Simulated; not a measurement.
**B3LYP/def2-SVP run of CH3BClFO (SMILES OC(F)BCl)**

Aim: the vertical singlet–triplet gap of CH3BClFO at B3LYP/def2-SVP, from 2 runs. 

The results are computed with an electronic-structure code.

136 further runs of the same task are left out: 136 set aside as unsound or not needed.

### 1 The system as given

CH3BClFO: 8 atoms, total charge 0, spin state singlet. As SMILES, `OC(F)BCl`. Geometry: relaxed at PBE0-D4/def2-TZVP. This is one conformer, not always the lowest.

Bond lengths: O1–C2 1.377 Å, C2–F3 1.399 Å, C2–B4 1.589 Å, B4–Cl5 1.732 Å, O1–H6 0.962 Å, C2–H7 1.097 Å, B4–H8 1.189 Å. Angles: O1–C2–F3 110.4°, O1–C2–B4 107.3°, F3–C2–B4 107.0°, C2–B4–Cl5 119.9°, O1–C2–H7 112.0°, F3–C2–H7 105.2°, B4–C2–H7 114.8°, C2–O1–H6 109.9°, C2–B4–H8 120.8°, Cl5–B4–H8 119.3°.

### 2 A single-point energy at B3LYP/def2-SVP

Contents of job.yaml:

```yaml
crystal:
  periodic: [false, false, false]
  atoms:
    - {symbol: O, position_ang: [-0.045500, 0.346900, 1.395700]}
    - {symbol: C, position_ang: [0.458900, 0.058800, 0.147300]}
    - {symbol: F, position_ang: [1.315100, -1.045400, 0.209200]}
    - {symbol: B, position_ang: [-0.767200, -0.356700, -0.774700]}
    - {symbol: Cl, position_ang: [-1.105700, 0.541100, -2.217200]}
    - {symbol: H, position_ang: [0.620500, 0.802400, 1.920200]}
    - {symbol: H, position_ang: [1.073200, 0.877500, -0.246600]}
    - {symbol: H, position_ang: [-1.457200, -1.281600, -0.489900]}
basis:
  gaussian:
    orbitals: def2-SVP
output: {orbitals: {seedname: orbitals}}
accuracy: high
hamiltonian:
  xc: {name: B3LYP}
```

Run with:

```console
$ dft run job.yaml --threads 1 --pin off --max-ram 3480MiB --events-out events.jsonl --progress --plain --runs-dir runs
```

Output:

```text
Warning: RAYON_NUM_THREADS=1 ignored (pool sized by the plan → 1); use --threads N
Functional definition: B3LYP
  name "B3LYP"
  parameter a0 = 0.2
  parameter ax = 0.72
  parameter ac = 0.81
  exchange = (1 - a0 - ax)*slater_x + ax*b88_x + a0*exact_x
  correlation = (1 - ac)*vwn_rpa_c + ac*lyp_c
2019 factors; integrals over basis functions are off by at most 3.7e-9 eV
mean field evaluation 1: about -19037.1218 eV, gradient 4.3e1 eV
mean field evaluation 2: about -19034.3953 eV, gradient 5.9e1 eV
mean field evaluation 4: about -19040.5659 eV, gradient 2.7e0 eV
mean field evaluation 8: about -19040.7630 eV, gradient 2.9e-1 eV
mean field evaluation 16: about -19040.7632 eV, gradient 2.9e-5 eV
mean field -19040.76320351 eV, -699.7351414360 hartree, gradient 7.3e-8 eV, S^2 0.000000; 0 other end points of the search recorded, 0 dependent functions left out
reference -19040.76323929 eV, -699.7351427511 hartree; 24, 24 occupied and 65, 65 virtual orbitals, 2019 factors
Total energy: -19040.76323929 eV, -699.7351427511 hartree
```

Run time: 6.9 s. Hardware: 1 thread of Arm Neoverse V2, shared host; peak memory 0.3 GiB.

### 3 The triplet

Contents of run.yaml:

```yaml
crystal:
  periodic: [false, false, false]
  atoms:
    - symbol: O
      position_ang: [-0.045500, 0.346900, 1.395700]
    - symbol: C
      position_ang: [0.458900, 0.058800, 0.147300]
    - symbol: F
      position_ang: [1.315100, -1.045400, 0.209200]
    - symbol: B
      position_ang: [-0.767200, -0.356700, -0.774700]
    - symbol: Cl
      position_ang: [-1.105700, 0.541100, -2.217200]
    - symbol: H
      position_ang: [0.620500, 0.802400, 1.920200]
    - symbol: H
      position_ang: [1.073200, 0.877500, -0.246600]
    - symbol: H
      position_ang: [-1.457200, -1.281600, -0.489900]
basis:
  gaussian:
    orbitals: def2-SVP
magnetization:
  spin_polarized: true
  initial_magnetization: 2
hamiltonian:
  xc: {name: B3LYP}
accuracy: high
output: {orbitals: {seedname: orbitals}}
```

Run with:

```console
$ dft run run.yaml --threads 1 --pin off --max-ram 3480MiB --events-out events.jsonl --progress --plain --runs-dir runs
```

Output, cut to the lines that bear on the results:

```text
Warning: RAYON_NUM_THREADS=1 ignored (pool sized by the plan → 1); use --threads N
[... 7 set-up lines as earlier in the session ...]
2019 factors; integrals over basis functions are off by at most 3.7e-9 eV
mean field evaluation 1: about -19028.7693 eV, gradient 3.8e1 eV
mean field evaluation 2: about -19011.8807 eV, gradient 7.0e1 eV
mean field evaluation 4: about -19035.7025 eV, gradient 5.4e0 eV
mean field evaluation 8: about -19036.1497 eV, gradient 1.0e0 eV
mean field evaluation 16: about -19036.1559 eV, gradient 1.6e-3 eV
mean field evaluation 32: about -19036.1559 eV, gradient 7.7e-8 eV
mean field -19036.15590609 eV, -699.5658263788 hartree, gradient 7.7e-8 eV, S^2 2.003639; 2 other end points of the search recorded, 0 dependent functions left out
reference -19036.15594230 eV, -699.5658277098 hartree; 25, 23 occupied and 64, 66 virtual orbitals, 2019 factors
Total energy: -19036.15594230 eV, -699.5658277098 hartree
```

Run time: 15 s. Hardware: 1 thread of Arm Neoverse V2, shared host; peak memory 0.44 GiB.

### 4 Summary of results

At B3LYP/def2-SVP:

| quantity | value |
| --- | --- |
| singlet: total energy | -699.73514 Eh |
| singlet: HOMO energy | -8.17 eV |
| singlet: LUMO energy | -1.78 eV |
| singlet: HOMO–LUMO gap | 6.39 eV |
| triplet: total energy | -699.56583 Eh |
| triplet: HOMO energy (highest over α and β) | -3.61 eV |
| triplet: ⟨S²⟩ | 2.004 |
| vertical energy of the triplet above the singlet | 4.607 eV |

**Reading.** At this shape the triplet lies 4.61 eV (106 kcal/mol) above the singlet.
